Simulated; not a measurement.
# CsC2: from a guess to a relaxed structure, part 2 of 3

Where does this trial cell of CsC2 go when cell and atoms are let free?

DFT PBE, scalar-relativistic, plane waves, PAW. Earlier steps stand in the parts before.

**4. Relaxation on the finer mesh**

The end of the coarse run is made exact in the group found at a tolerance of 0.06 Å and reduced to its primitive cell.

The input, input.yaml:

```yaml
crystal:
  lattice:
    - [1.4546393787, 0.8398364369, 5.9757031165]
    - [-1.4546393787, 0.8398364369, 5.9757031165]
    - [0.0, -1.6796728738, 5.9757031165]
  atoms:
    - { symbol: Cs, position: [0.0, 0.0, 0.0] }
    - { symbol: C, position: [0.1703847897, 0.1703847897, 0.1703847897] }
    - { symbol: C, position: [0.8296152103, 0.8296152103, 0.8296152103] }
basis:
  ecutwfc: 420
kpoints:
  mp_grid: { grid: [18, 18, 18] }
hamiltonian:
  xc: pbe
scf:
  occupations: { method: gaussian, width: 0.1 }
output:
  forces: true
  stress: true
  eigenvalues: true
  write_density: true
  write_potential: true
  elf: true
  volumetric_format: npy
relax:
  adjacent_minimum: "off"
  f_tol: 0.01
  max_steps: 80
  cell: { stress_tol: 0.05 }
```

On the command line:

```sh
dft run input.yaml --threads 1 --pin off --max-ram 2048MiB --backend cpu --events-out ev --progress --plain --runs-dir out
```

Log:

```text
Warning: RAYON_NUM_THREADS=1 ignored (pool sized by the plan → 1); use --threads N
basis.fft_grid_basis auto: the FFT boxes are laid along the combinations [[1, -1, 0], [0, 1, 0], [0, -1, 1]] of the cell's own vectors, 2.909, 6.207 and 2.909 Å long. The dense box has 20×45×20 points. Along the cell's own vectors, as sized, it would have 45×45×45, 5.06 times as many. Of the 12 symmetry operations that the crystal satisfies within crystal.symmetry.tolerance (time reversal apart; of a slab, those that keep its plane) the dense box along the cell's own vectors carries 12, and the one as laid loses 8 of those. basis.fft_grid_basis: typed keeps the cell's own vectors: state it where this run's energies or levels are differenced outside the engine with another run's, or held beside a run that keeps those vectors. Those combinations have planes normal to reciprocal vector 3, as the cell's own vectors have. Each planar average written beside output.write_density, output.write_potential has a row for each plane of the box: 20. The volumetric files lie along those combinations, not along the cell's own vectors: a cube or XSF file states them, and fields.json those of NumPy files.
Engine: dft, aarch64-unknown-linux-gnu
Pseudopotentials: kind: paw
Pseudopotential: Cs, paw, valence charge 9, recommended cutoff 420 eV (normal), Cs.paw
Pseudopotential: C, paw, valence charge 4, recommended cutoff 420 eV (normal), C.paw
Functional definition: PBE
  parameter kappa = 0.804
  parameter beta = 0.06672455060314922
  exchange = pbe_x(kappa = kappa, mu = beta*pi^2/3)
  correlation = pbe_c(beta = beta)
Crystal: 3 atoms, lattice volume = 43.802 Å³
Basis set: ecut = 420 eV, 865 PW (Γ), FFT grids on a1−a2, a2, −a2+a3, exchange–correlation on 40×90×40 points (8 copies of the dense FFT grid, shifted against one another)
Bands: 13, of which v1, the nominal top of the filled ones, is band 9 counted from 1 (8 counted from 0)
Symmetry: 12 space group operations
Space group: R-3m (ITA 166), of the structure as read, at distance tolerance 3.5e-5 Å
k-points: 580 of 5832
Non-local potential: Cs, projectors of the file, l = 0: 3, l = 1: 2, l = 2: 2, l = 3: 2
Non-local potential: C, projectors of the file, l = 0: 2, l = 1: 2, l = 2: 1
PAW form: soft (Blöchl's): semilocal exchange-correlation on the pseudo side does not see the compensation charge
PAW one-centre angular grid: Cs, 194 points (default); XC on 64 Gauss nodes
PAW one-centre angular grid: C, 110 points (default); XC on 64 Gauss nodes
Initial density: superposition of atomic densities (neutral atoms: chi_scale 0, normalization atom), corrected by the library's trained network
Initial wavefunctions: pseudopotential atomic-orbital guess
Functional: x = pbe(κ = 0.804, μ = 0.2195149727645171), c = pbe(β = 0.06672455060314922)
SCF iter   1: F=—  HF=-6168.235326 eV  |F-HF|=—  |Δ(HF+E_count)|=         —  Δρ=3.97e-2  dr2=2.54e0  ethr=1.77e-3  ⟨swp⟩=6.5  Hψ=49777  notcnv=0
preconditioner: auto → none  [metal: Δε(μ)=0.020 eV  Ē_g=13.042 eV  σ=0.100 eV  W_gap=0.11  n_scr=4 (ndim 8)  ℏωp=22.3 eV  f_vac=0.000  D(μ)=0.46/eV (n_scr^D=2)  sad-step TF]
SCF iter   2: F=—  HF=-6167.997358 eV  |F-HF|=—  |Δ(HF+E_count)|=   2.38e-1  Δρ=2.98e-2  dr2=1.85e0  ethr=1.77e-3  ⟨swp⟩=2.0  Hψ=13842  notcnv=0  defer=186
SCF iter   3: F=—  HF=-6167.470123 eV  |F-HF|=—  |Δ(HF+E_count)|=   5.27e-1  Δρ=9.56e-3  dr2=5.31e-2  ethr=1.77e-3  ⟨swp⟩=3.4  Hψ=20388  notcnv=0  defer=224
SCF iter   4: F=—  HF=-6167.457314 eV  |F-HF|=—  |Δ(HF+E_count)|=   1.28e-2  Δρ=4.15e-3  dr2=6.99e-3  ethr=3.12e-4  ⟨swp⟩=3.0  Hψ=18651  notcnv=0  defer=266
SCF iter   5: F=—  HF=-6167.457291 eV  |F-HF|=—  |Δ(HF+E_count)|=   2.34e-5  Δρ=1.30e-3  dr2=4.38e-3  ethr=4.11e-5  ⟨swp⟩=2.4  Hψ=10283  notcnv=0  defer=266
SCF iter   6: F=—  HF=-6167.456721 eV  |F-HF|=—  |Δ(HF+E_count)|=   5.70e-4  Δρ=7.00e-4  dr2=1.26e-3  ethr=2.58e-5  ⟨swp⟩=1.0  Hψ=7281  notcnv=0  defer=266
SCF iter   7: F=—  HF=-6167.456520 eV  |F-HF|=—  |Δ(HF+E_count)|=   2.00e-4  Δρ=2.42e-4  dr2=1.52e-4  ethr=7.40e-6  ⟨swp⟩=1.0  Hψ=7274  notcnv=0  defer=266
SCF iter   8: F=—  HF=-6167.456495 eV  |F-HF|=—  |Δ(HF+E_count)|=   2.52e-5  Δρ=2.27e-5  dr2=1.27e-6  ethr=8.94e-7  ⟨swp⟩=1.4  Hψ=8004  notcnv=0  defer=266
SCF iter   9: F=—  HF=-6167.456490 eV  |F-HF|=—  |Δ(HF+E_count)|=   4.98e-6  Δρ=6.41e-6  dr2=6.99e-8  ethr=5.88e-10  ⟨swp⟩=10.6  Hψ=61625  notcnv=0
SCF iter  10: F=-6167.456490 eV  HF=-6167.456490 eV  |F-HF|=6.11e-10  |Δ(HF+E_count)|=   9.20e-9  Δρ=1.45e-6  dr2=1.01e-9  ethr=4.11e-10  ⟨swp⟩=6.7  Hψ=41294  notcnv=0
SCF 1 converged in 10 iterations: F = -6167.456490 eV  dr2 = 1.01e-9
relax step   1: F+E_penalty+E_count = -6167.45649003 eV  Δ(F+E_penalty+E_count) = +0.000e0 eV  max|allowed force component| = 8.951e-2 eV/Å  Δτ_max = 0.0000 Å  P = -0.889 GPa  Ω = 43.802 Å³  (10 SCF iters, dr2 threshold 1.00e-7 eV, accepted)
Crystal: 3 atoms, lattice volume = 42.578 Å³
Basis set: ecut = 420 eV, 817 PW (Γ), FFT grids on a1−a2, a2, −a2+a3, exchange–correlation on 40×90×40 points (8 copies of the dense FFT grid, shifted against one another)
Initial density: handed on by an earlier stage of this run
Initial wavefunctions: those handed on with the density
iter 1 solved again at ethr=2.28e-5 eV; its pass at ethr=3.10e-3 eV (dr2=3.87e-3 eV) is discarded
SCF iter   1: F=—  HF=-6167.457395 eV  |F-HF|=—  |Δ(HF+E_count)|=         —  Δρ=2.75e-3  dr2=4.19e-3  ethr=2.28e-5  ⟨swp⟩=1.7  Hψ=65775  notcnv=0
preconditioner: auto → none  [metal: Δε(μ)=0.008 eV  Ē_g=12.283 eV  σ=0.100 eV  W_gap=0.05  n_scr=4 (ndim 8)  ℏωp=22.0 eV  f_vac=0.000  D(μ)=0.66/eV (n_scr^D=2)]
SCF iter   2: F=—  HF=-6167.456695 eV  |F-HF|=—  |Δ(HF+E_count)|=   7.00e-4  Δρ=7.83e-4  dr2=2.07e-4  ethr=2.28e-5  ⟨swp⟩=1.7  Hψ=8202  notcnv=0
SCF iter   3: F=—  HF=-6167.456732 eV  |F-HF|=—  |Δ(HF+E_count)|=   3.70e-5  Δρ=3.29e-4  dr2=3.74e-5  ethr=1.22e-6  ⟨swp⟩=2.1  Hψ=10614  notcnv=0
SCF iter   4: F=—  HF=-6167.456746 eV  |F-HF|=—  |Δ(HF+E_count)|=   1.43e-5  Δρ=4.60e-5  dr2=5.21e-7  ethr=2.20e-7  ⟨swp⟩=2.6  Hψ=11639  notcnv=0
iter 5 did not close the SCF: its close was put off for the readings that it lacked (scf_convergence_deferred on its scf_iter line)
SCF iter   5: F=-6167.456747 eV  HF=-6167.456747 eV  |F-HF|=9.55e-9  |Δ(HF+E_count)|=   5.72e-7  Δρ=6.00e-6  dr2=9.33e-9  ethr=3.07e-9  ⟨swp⟩=2.1  Hψ=11954  notcnv=0
SCF iter   6: F=-6167.456747 eV  HF=-6167.456747 eV  |F-HF|=9.46e-11  |Δ(HF+E_count)|=   1.23e-8  Δρ=5.77e-7  dr2=6.29e-11  ethr=5.49e-11  ⟨swp⟩=6.0  Hψ=42642  notcnv=0
the search or the solves at the SCF's close seem to have found levels that the self-consistency loop had missed (the run counts 3). By its estimate they hold under 1e-12 electrons; where the run keeps them, the occupations were computed again with them
SCF 2 converged in 6 iterations: F = -6167.456747 eV  dr2 = 6.29e-11
relax step   2: F+E_penalty+E_count = -6167.45674666 eV  Δ(F+E_penalty+E_count) = -2.566e-4 eV  max|allowed force component| = 4.721e-2 eV/Å  Δτ_max = 0.0135 Å  P = +1.304 GPa  Ω = 42.578 Å³  energy of the carried Pulay correction = +1.945e-3 eV  (6 SCF iters, dr2 threshold 3.00e-7 eV, rejected (line search))
Crystal: 3 atoms, lattice volume = 43.267 Å³
Basis set: ecut = 420 eV, 847 PW (Γ), FFT grids on a1−a2, a2, −a2+a3, exchange–correlation on 40×90×40 points (8 copies of the dense FFT grid, shifted against one another)
iter 1 solved again at ethr=8.75e-6 eV; its pass at ethr=3.10e-3 eV (dr2=1.49e-3 eV) is discarded
SCF iter   1: F=—  HF=-6167.460628 eV  |F-HF|=—  |Δ(HF+E_count)|=         —  Δρ=1.48e-3  dr2=1.42e-3  ethr=8.75e-6  ⟨swp⟩=1.7  Hψ=65175  notcnv=0
preconditioner: auto → none  [metal: Δε(μ)=0.006 eV  Ē_g=12.231 eV  σ=0.100 eV  W_gap=0.03  n_scr=4 (ndim 8)  ℏωp=21.9 eV  f_vac=0.000  D(μ)=0.85/eV (n_scr^D=2)]
SCF iter   2: F=—  HF=-6167.460429 eV  |F-HF|=—  |Δ(HF+E_count)|=   2.00e-4  Δρ=3.94e-4  dr2=7.07e-5  ethr=8.34e-6  ⟨swp⟩=1.2  Hψ=8015  notcnv=0
SCF iter   3: F=—  HF=-6167.460430 eV  |F-HF|=—  |Δ(HF+E_count)|=   1.61e-6  Δρ=2.14e-4  dr2=1.68e-5  ethr=4.16e-7  ⟨swp⟩=2.2  Hψ=11573  notcnv=0
SCF iter   4: F=—  HF=-6167.460435 eV  |F-HF|=—  |Δ(HF+E_count)|=   4.58e-6  Δρ=2.06e-5  dr2=1.32e-7  ethr=9.89e-8  ⟨swp⟩=2.6  Hψ=11276  notcnv=0
SCF iter   5: F=—  HF=-6167.460435 eV  |F-HF|=—  |Δ(HF+E_count)|=   1.61e-7  Δρ=2.64e-6  dr2=2.68e-9  ethr=7.76e-10  ⟨swp⟩=2.0  Hψ=11804  notcnv=0
SCF iter   6: F=—  HF=-6167.460435 eV  |F-HF|=—  |Δ(HF+E_count)|=  8.96e-10  Δρ=5.05e-7  dr2=4.35e-11  ethr=1.58e-11  ⟨swp⟩=2.0  Hψ=12420  notcnv=0
SCF iter   7: F=-6167.460435 eV  HF=-6167.460435 eV  |F-HF|=9.09e-13  |Δ(HF+E_count)|=  5.09e-11  Δρ=8.02e-8  dr2=1.46e-12  ethr=1.00e-12  ⟨swp⟩=6.1  Hψ=31423  notcnv=0
SCF 3 converged in 7 iterations: F = -6167.460435 eV  dr2 = 1.46e-12
relax step   3: F+E_penalty+E_count = -6167.46043465 eV  Δ(F+E_penalty+E_count) = -3.945e-3 eV  max|allowed force component| = 3.543e-2 eV/Å  Δτ_max = 0.0123 Å  P = +0.129 GPa  Ω = 43.267 Å³  energy of the carried Pulay correction = +8.434e-4 eV  (7 SCF iters, accepted)
Crystal: 3 atoms, lattice volume = 43.235 Å³
Basis set: ecut = 420 eV, 835 PW (Γ), FFT grids on a1−a2, a2, −a2+a3, exchange–correlation on 40×90×40 points (8 copies of the dense FFT grid, shifted against one another)
iter 1 solved again at ethr=5.77e-7 eV; its pass at ethr=3.10e-3 eV (dr2=9.80e-5 eV) is discarded
SCF iter   1: F=—  HF=-6167.460681 eV  |F-HF|=—  |Δ(HF+E_count)|=         —  Δρ=4.56e-4  dr2=1.16e-4  ethr=5.77e-7  ⟨swp⟩=2.0  Hψ=61956  notcnv=0
preconditioner: auto → none  [metal: Δε(μ)=0.013 eV  Ē_g=12.229 eV  σ=0.100 eV  W_gap=0.07  n_scr=4 (ndim 8)  ℏωp=21.9 eV  f_vac=0.000  D(μ)=0.79/eV (n_scr^D=2)]
SCF iter   2: F=—  HF=-6167.460654 eV  |F-HF|=—  |Δ(HF+E_count)|=   2.71e-5  Δρ=1.30e-4  dr2=5.11e-6  ethr=5.77e-7  ⟨swp⟩=2.3  Hψ=11249  notcnv=0
SCF iter   3: F=—  HF=-6167.460654 eV  |F-HF|=—  |Δ(HF+E_count)|=   6.82e-7  Δρ=6.18e-5  dr2=5.32e-7  ethr=3.00e-8  ⟨swp⟩=1.8  Hψ=8857  notcnv=0
iter 4 did not close the SCF: its close was put off for the readings that it lacked (scf_convergence_deferred on its scf_iter line)
SCF iter   4: F=-6167.460654 eV  HF=-6167.460654 eV  |F-HF|=2.95e-9  |Δ(HF+E_count)|=   9.35e-8  Δρ=2.78e-5  dr2=1.18e-7  ethr=3.13e-9  ⟨swp⟩=1.0  Hψ=7566  notcnv=0
iter 5 did not close the SCF: its close was put off for the readings that it lacked (scf_convergence_deferred on its scf_iter line)
SCF iter   5: F=-6167.460654 eV  HF=-6167.460654 eV  |F-HF|=4.28e-10  |Δ(HF+E_count)|=   1.27e-8  Δρ=6.09e-6  dr2=5.34e-9  ethr=6.93e-10  ⟨swp⟩=1.9  Hψ=10587  notcnv=0
SCF iter   6: F=-6167.460654 eV  HF=-6167.460654 eV  |F-HF|=3.64e-12  |Δ(HF+E_count)|=   1.14e-9  Δρ=6.47e-7  dr2=6.48e-11  ethr=3.14e-11  ⟨swp⟩=5.6  Hψ=39817  notcnv=0
SCF 4 converged in 6 iterations: F = -6167.460654 eV  dr2 = 6.48e-11
relax step   4: F+E_penalty+E_count = -6167.46065373 eV  Δ(F+E_penalty+E_count) = -2.191e-4 eV  max|allowed force component| = 1.264e-2 eV/Å  Δτ_max = 0.0021 Å  P = +0.055 GPa  Ω = 43.235 Å³  energy of the carried Pulay correction = +8.933e-4 eV  (6 SCF iters, dr2 threshold 3.00e-7 eV, accepted)
Crystal: 3 atoms, lattice volume = 43.262 Å³
iter 1 solved again at ethr=1.76e-8 eV; its pass at ethr=3.10e-3 eV (dr2=2.98e-6 eV) is discarded
SCF iter   1: F=—  HF=-6167.460633 eV  |F-HF|=—  |Δ(HF+E_count)|=         —  Δρ=9.97e-5  dr2=2.62e-6  ethr=1.76e-8  ⟨swp⟩=2.0  Hψ=62444  notcnv=0
preconditioner: auto → none  [metal: Δε(μ)=0.006 eV  Ē_g=12.227 eV  σ=0.100 eV  W_gap=0.04  n_scr=4 (ndim 8)  ℏωp=21.9 eV  f_vac=0.000  D(μ)=0.81/eV (n_scr^D=2)]
SCF iter   2: F=—  HF=-6167.460629 eV  |F-HF|=—  |Δ(HF+E_count)|=   3.96e-6  Δρ=3.89e-5  dr2=3.35e-7  ethr=1.54e-8  ⟨swp⟩=1.8  Hψ=8861  notcnv=0
iter 3 did not close the SCF: its close was put off for the readings that it lacked (scf_convergence_deferred on its scf_iter line)
SCF iter   3: F=-6167.460629 eV  HF=-6167.460629 eV  |F-HF|=1.15e-8  |Δ(HF+E_count)|=   3.16e-8  Δρ=9.07e-6  dr2=2.88e-8  ethr=1.97e-9  ⟨swp⟩=2.1  Hψ=10543  notcnv=0
iter 4 did not close the SCF: its close was put off for the readings that it lacked (scf_convergence_deferred on its scf_iter line)
SCF iter   4: F=-6167.460629 eV  HF=-6167.460629 eV  |F-HF|=1.72e-10  |Δ(HF+E_count)|=  1.22e-10  Δρ=2.89e-6  dr2=1.87e-9  ethr=1.70e-10  ⟨swp⟩=2.1  Hψ=11897  notcnv=0
iter 5 did not close the SCF: its close was put off for the readings that it lacked (scf_convergence_deferred on its scf_iter line)
SCF iter   5: F=-6167.460629 eV  HF=-6167.460629 eV  |F-HF|=2.27e-11  |Δ(HF+E_count)|=  7.92e-10  Δρ=4.04e-7  dr2=3.13e-11  ethr=1.10e-11  ⟨swp⟩=2.2  Hψ=9950  notcnv=0
SCF iter   6: F=-6167.460629 eV  HF=-6167.460629 eV  |F-HF|=2.73e-12  |Δ(HF+E_count)|=  2.91e-11  Δρ=2.40e-8  dr2=2.05e-13  ethr=1.00e-12  ⟨swp⟩=4.9  Hψ=33231  notcnv=0
SCF 5 converged in 6 iterations: F = -6167.460629 eV  dr2 = 2.05e-13
relax step   5: F+E_penalty+E_count = -6167.46062907 eV  Δ(F+E_penalty+E_count) = +2.466e-5 eV  max|allowed force component| = 1.501e-4 eV/Å  Δτ_max = 0.0006 Å  P = +0.006 GPa  Ω = 43.262 Å³  energy of the carried Pulay correction = +8.506e-4 eV  (6 SCF iters, accepted)
Initial wavefunctions: pseudopotential atomic-orbital guess (no wavefunctions were taken with the density)
iter 1 solved again at ethr=2.52e-6 eV; its pass at ethr=3.10e-3 eV (dr2=4.28e-4 eV) is discarded
SCF iter   1: F=—  HF=-6167.459807 eV  |F-HF|=—  |Δ(HF+E_count)|=         —  Δρ=5.42e-5  dr2=2.32e-7  ethr=2.52e-6  ⟨swp⟩=2.7  Hψ=70792  notcnv=0
eigensolver tolerance schedule: the retry pair's looser diagonalisation over-reported the residual by 1843.32 of it (diagonalisation noise at an unbounded share of the residual, at the tolerance the schedule requests for it); recorded, not acted on — ethr = c·dr2/N_el stays at c = 1.0e-1
preconditioner: auto → none  [metal: Δε(μ)=0.006 eV  Ē_g=12.227 eV  σ=0.100 eV  W_gap=0.03  n_scr=4 (ndim 8)  ℏωp=21.9 eV  f_vac=0.000  D(μ)=0.81/eV (n_scr^D=2)]
SCF iter   2: F=—  HF=-6167.459804 eV  |F-HF|=—  |Δ(HF+E_count)|=   2.87e-6  Δρ=2.73e-5  dr2=4.24e-8  ethr=1.37e-9  ⟨swp⟩=2.5  Hψ=12929  notcnv=0
SCF iter   3: F=—  HF=-6167.459804 eV  |F-HF|=—  |Δ(HF+E_count)|=   2.28e-7  Δρ=3.47e-6  dr2=3.53e-9  ethr=2.49e-10  ⟨swp⟩=2.0  Hψ=11625  notcnv=0
SCF iter   4: F=—  HF=-6167.459804 eV  |F-HF|=—  |Δ(HF+E_count)|=   3.19e-9  Δρ=9.86e-7  dr2=3.77e-10  ethr=2.07e-11  ⟨swp⟩=2.9  Hψ=11638  notcnv=0
iter 5 did not close the SCF: its close was put off for the readings that it lacked (scf_convergence_deferred on its scf_iter line)
SCF iter   5: F=-6167.459804 eV  HF=-6167.459804 eV  |F-HF|=9.09e-12  |Δ(HF+E_count)|=  1.25e-10  Δρ=1.90e-7  dr2=4.93e-12  ethr=2.22e-12  ⟨swp⟩=2.3  Hψ=9844  notcnv=0
SCF iter   6: F=-6167.459804 eV  HF=-6167.459804 eV  |F-HF|=3.64e-12  |Δ(HF+E_count)|=  8.19e-12  Δρ=3.36e-8  dr2=1.58e-13  ethr=1.00e-12  ⟨swp⟩=4.5  Hψ=31226  notcnv=0
SCF 6 converged in 6 iterations: F = -6167.459804 eV  dr2 = 1.58e-13
relax step   6: F+E_penalty+E_count = -6167.45980401 eV  Δ(F+E_penalty+E_count) = +8.251e-4 eV  max|allowed force component| = 1.720e-4 eV/Å  Δτ_max = 0.0000 Å  P = -0.021 GPa  Ω = 43.262 Å³  stress off target by 2.46e-2 GPa  SCF on the basis re-selected at this cell (its energy is not comparable with the rows above)  (6 SCF iters)
basis re-selected at this cell: Δ(F+E_penalty+E_count) = +8.251e-4 eV, ΔP = -0.027 GPa vs the last step (what re-selecting the basis moved, of the pressure what is left beyond the Pulay correction that the steps carried, after the strain that the cell walked since its last selection, with what the two solves' SCF thresholds leave and, on support functions, any second-order correction that the steps lacked; it is no measure of the basis error at this ecutwfc). This SCF's stress stands 2.46e-2 GPa from its target on what of the cell is left free (relax.cell.stress_tol is 5.00e-2 GPa) and its largest allowed force component is 1.72e-4 eV/Å (relax.f_tol is 1.00e-2 eV/Å): within both
SCF converged after 6 iterations
Free energy (F): -6167.459804 eV
Harris-Foulkes:  -6167.459804 eV  (|F-HF|=3.64e-12)
Internal energy: -6167.455774 eV  (E = F + TS)
E sigma→0 (E₀):  -6167.457789 eV
Entropy (-TS):   -0.004030 eV (-1.343 meV/atom)
Fermi energy:    12.386326 eV
--- Per-component energies (eV) ---
  E_band       = 29.365043
  E_kinetic    = 317.622106
  E_local      = -258.086231  (includes V_loc(G=0)·N_el)
  E_nonlocal   = 81.616030
  E_hartree    = 83.194482
  E_xc         = -270.579101
  E_vxc        = -246.152946  (∫ρ·V_xc dr)
  E_paw        = -5263.821223  (= ΣΔE_a)
  E_vpaw       = -32.022893  (= ΣTr[D̂ρ^β])
  E_aug_tail   = 0.000010  (compensation charges beyond the density's cutoff)
  E_ewald      = -857.401848
  E_smearing   = -0.004030  (= −TS)
  E_closure    = 0.000000  (closes the sum)
  Σ components = -6167.459804   (vs F -6167.459804, Δ=0.00e0)
--- Forces (eV/Å), atoms counted from 1 ---
  atom   1  Cs     0.00000000    -0.00000000     0.00000000
  atom   2  C      0.00000000    -0.00000000     0.00017198
  atom   3  C     -0.00000000     0.00000000    -0.00017198
  max |Σ_I F_I| component: 1.23e-32 eV/Å
--- Stress (GPa, compression-positive) ---
       -0.019111       0.000000       0.000000
        0.000000      -0.019111      -0.000000
        0.000000      -0.000000      -0.024612
  P = ⅓ Tr σ = -0.0209 GPa (-0.209 kbar)
--- Band table (eV; the first three rows and the last of 580) ---
  k-point 0: bands = ["-13.8851", "-4.3869", "-0.3379", "6.2323", "6.2323", "7.4169", "8.8694", "8.8694", "14.5497", "14.7802", "16.0819", "17.1133", "17.1133"]
  k-point 1: bands = ["-13.8255", "-4.3340", "-0.2783", "5.8076", "6.1222", "7.4575", "8.5625", "8.7749", "14.6358", "14.9838", "16.2055", "16.6115", "17.1213"]
  k-point 2: bands = ["-13.6485", "-4.1755", "-0.1021", "4.7211", "5.8225", "7.5481", "7.8124", "8.5199", "14.8412", "15.2522", "15.4916", "16.7542", "17.2894"]
  k-point 579: bands = ["-13.8795", "-4.6296", "0.5348", "5.7792", "6.2221", "6.2221", "8.8917", "8.8917", "14.5633", "16.4127", "16.8939", "16.8939", "17.0300"]
--- Relaxed structure (5 steps of the walk, 4 accepted, 1 SCFs on fresh bases) ---
  F+E_penalty+E_count = -6167.45980401 eV   max|allowed force component| = 1.720e-4 eV/Å   (the final SCF, on the basis selected at the relaxed cell)
  cell:  # Å, volume = 43.2621 Å³
    - [1.4533960345580714, 0.8391185917912372, 5.9121947857235675]
    - [-1.4533960345580714, 0.8391185917912372, 5.9121947857235675]
    - [-2.8925862166935866e-34, -1.6782371835824743, 5.9121947857235675]
  atoms:
    - { symbol: Cs, position: [-8.063781329518437e-21, -8.063781329518425e-21, -8.063781329518479e-21] }
    - { symbol: C, position: [0.1709897186047381, 0.1709897186047381, 0.1709897186047381] }
    - { symbol: C, position: [0.8290102813952618, 0.8290102813952618, 0.8290102813952618] }
```

It took 2.5 min on 1 thread of Arm Neoverse V2, shared host; peak memory 0.61 GiB.

The steps of the relaxation:

```
step  E - E(step 1) (eV/cell)  largest force component (eV/Å)  pressure (GPa)  volume (Å³)
   1                   0.0000                          0.0895           -0.89        43.80
   2                  -0.0003                          0.0472            1.30        42.58
   3                  -0.0039                          0.0354            0.13        43.27
   4                  -0.0042                          0.0126            0.06        43.24
   5                  -0.0041                          0.0001            0.01        43.26
   6                  -0.0033                          0.0002           -0.02        43.26
```

Step 1 is the start. Step 6 repeats the geometry before it on a plane-wave basis chosen anew for that cell, so its energy need not be comparable with the rows above. Step 2 was tried and not accepted.

Lengths and angles in the start's conventional setting:

|  | before | after | change |
| --- | --- | --- | --- |
| a (Å) | 2.909 | 2.907 | -0.1 % |
| b (Å) | 2.909 | 2.907 | -0.1 % |
| c (Å) | 17.927 | 17.737 | -1.1 % |
| volume (Å³/atom) | 14.60 | 14.42 | -1.2 % |
| shortest distance (Å) | 1.685 | 1.685 | 0.0 % |
| space group (0.01 Å) | R-3m | R-3m | same |

Forces and stress were held to the start's 12 operations: a distortion of lower symmetry was not tested.

The maps below are laid out on this run's own conventional cell (a, b, c = 2.907, 2.907, 17.737 Å).

Density in a lattice plane of the grid's cell (edges 2.91 and 17.74 Å, at 0.000 of the third edge), which holds Cs and C.

Values in e/Å³, 12 rows by 6 columns:
```
 0.17  0.14  0.09  0.07  0.09  0.14
 1.59  1.32  0.62  0.46  0.62  1.32
 0.12  0.11  0.09  0.09  0.09  0.11
 0.19  0.37  0.85  1.07  0.85  0.37
 0.04  0.05  0.09  0.12  0.09  0.05
 0.06  0.16  0.62  1.17  0.62  0.16
 0.04  0.05  0.09  0.12  0.09  0.05
 0.19  0.37  0.85  1.07  0.85  0.37
 0.12  0.11  0.09  0.09  0.09  0.11
 1.59  1.32  0.62  0.46  0.62  1.32
 0.17  0.14  0.09  0.07  0.09  0.14
-0.07  0.84  0.85  0.32  0.85  0.84
```
Columns run along the first of these edges and rows up along the second, over one cell in 6 and 12 even steps from the bottom left corner. Atoms in the plane (fractional): Cs at (0.00, 0.00), C at (0.00, 0.17), C at (0.00, 0.83).

ELF in the same plane.

Ten even steps from '0' (0.02) to '9' (0.91):
```
995059
111211
477577
885358
320002
028982
038983
001210
003630
017971
003630
001210
038983
028982
320002
885358
477577
111211
995059
048284
```
Columns run along the first of these edges and rows up along the second, over one cell in 6 and 20 even steps from the bottom left corner. Atoms in the plane (fractional): Cs at (0.00, 0.00), C at (0.00, 0.17), C at (0.00, 0.83).

Both are smooth fields of the valence electrons: close to the nuclei they are not physical.

The highest ELF values outside the cores: 0.91 on the C–C line, 0.8 Å from C; 0.85 beside C, off the lines to its neighbours, 0.7 Å from C.

(Continued in part 3 of 3.)
